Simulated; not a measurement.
CH₇Al₂N, SMILES [CH3][Al]([NH2])[AlH2]: an atomisation energy, run with an electronic-structure code, Python API.

The script, `ch7al2n_tae.py`:
```python
'''Energy to split CH7Al2N into its atoms.'''

from collections import Counter
from dataclasses import dataclass
import logging
import sys

import dft as az

logging.basicConfig(stream=sys.stdout, format='%(levelname)s %(message)s')
log = logging.getLogger('calc')
log.setLevel(logging.INFO)


@dataclass
class Settings:
    basis_set: str = '6-31G*'
    xc: str = 'r2scan0'


opts = Settings()


def total_energy(molecule, charge=0, unpaired=0):
    calc = (
        molecule.calculation()
        .basis(gaussian=opts.basis_set)
        .functional(opts.xc)
    )
    if charge:
        calc = calc.charge(charge)
    if unpaired:
        calc = calc.spin('collinear', total=unpaired)
    report = calc.run(threads=1).report
    if report['published_state_doubts']:
        print('  doubts:', report['published_state_doubts'])
    return report['free_energy_ev']

GEOMETRY = '''
C    -0.64630    1.68290    0.13040
Al    0.15290   -0.06660    0.27900
N    -0.36300   -1.19060    1.72830
Al    0.97440   -1.13780   -1.83170
H    -0.16540    2.31090   -0.67640
H    -0.63160    2.27160    1.09080
H    -1.73260    1.60740   -0.16420
H    -0.17650   -0.60630    2.60380
H     0.38680   -1.93710    1.82510
H     0.99760   -0.29180   -3.14980
H     1.26890   -2.69960   -1.81480
'''


def main() -> None:
    mol = az.Crystal.molecule()
    for line in GEOMETRY.strip().splitlines():
        symbol, *xyz = line.split()
        mol = mol.atom(symbol, [float(v) for v in xyz])

    # Hund ground states
    unpaired = {'C': 2, 'Al': 1, 'N': 3, 'H': 1}
    counts = Counter(site.symbol for site in mol.cartesian_sites)
    atom_energy = {s: total_energy(az.Crystal.molecule().atom(s, (0, 0, 0)), 0, unpaired[s]) for s in counts}
    whole = total_energy(mol, 0, 0)
    for s, e in atom_energy.items():
        log.info(f'{s:2s} x{counts[s]}  {e:14.5f} eV')
    log.info(f'CH7Al2N: {whole:.5f} eV')
    split = sum(counts[s] * e for s, e in atom_energy.items()) - whole
    log.info(f'atomisation energy (no zero-point term): {split:.3f} eV, {split / sum(counts.values()):.3f} eV an atom')


if __name__ == '__main__':
    main()
```

What does it cost to take this molecule apart into atoms?

34.127 eV from the electronic energies, without the zero-point term.

The run itself:

Output of `python ch7al2n_tae.py`:
```text
INFO C  x1     -1029.18038 eV
INFO Al x2     -6593.60203 eV
INFO N  x1     -1484.73425 eV
INFO H  x7       -13.55743 eV
INFO CH7Al2N: -15830.14765 eV
INFO atomisation energy (no zero-point term): 34.127 eV, 3.102 eV an atom
```

The settings weren't tested for convergence. The geometry is a force-field or estimated start, not a minimum of this method, and the basis set is short of its limit. All parts are taken at fixed geometry, without zero-point energy. Hardware and time: 5.8 s on 1 thread of Intel(R) Xeon(R) Platinum 8488C (Sapphire Rapids), on a shared host, peak memory 0.24 GiB.

(Lines on the test bed's own set-up are left out of the output.)
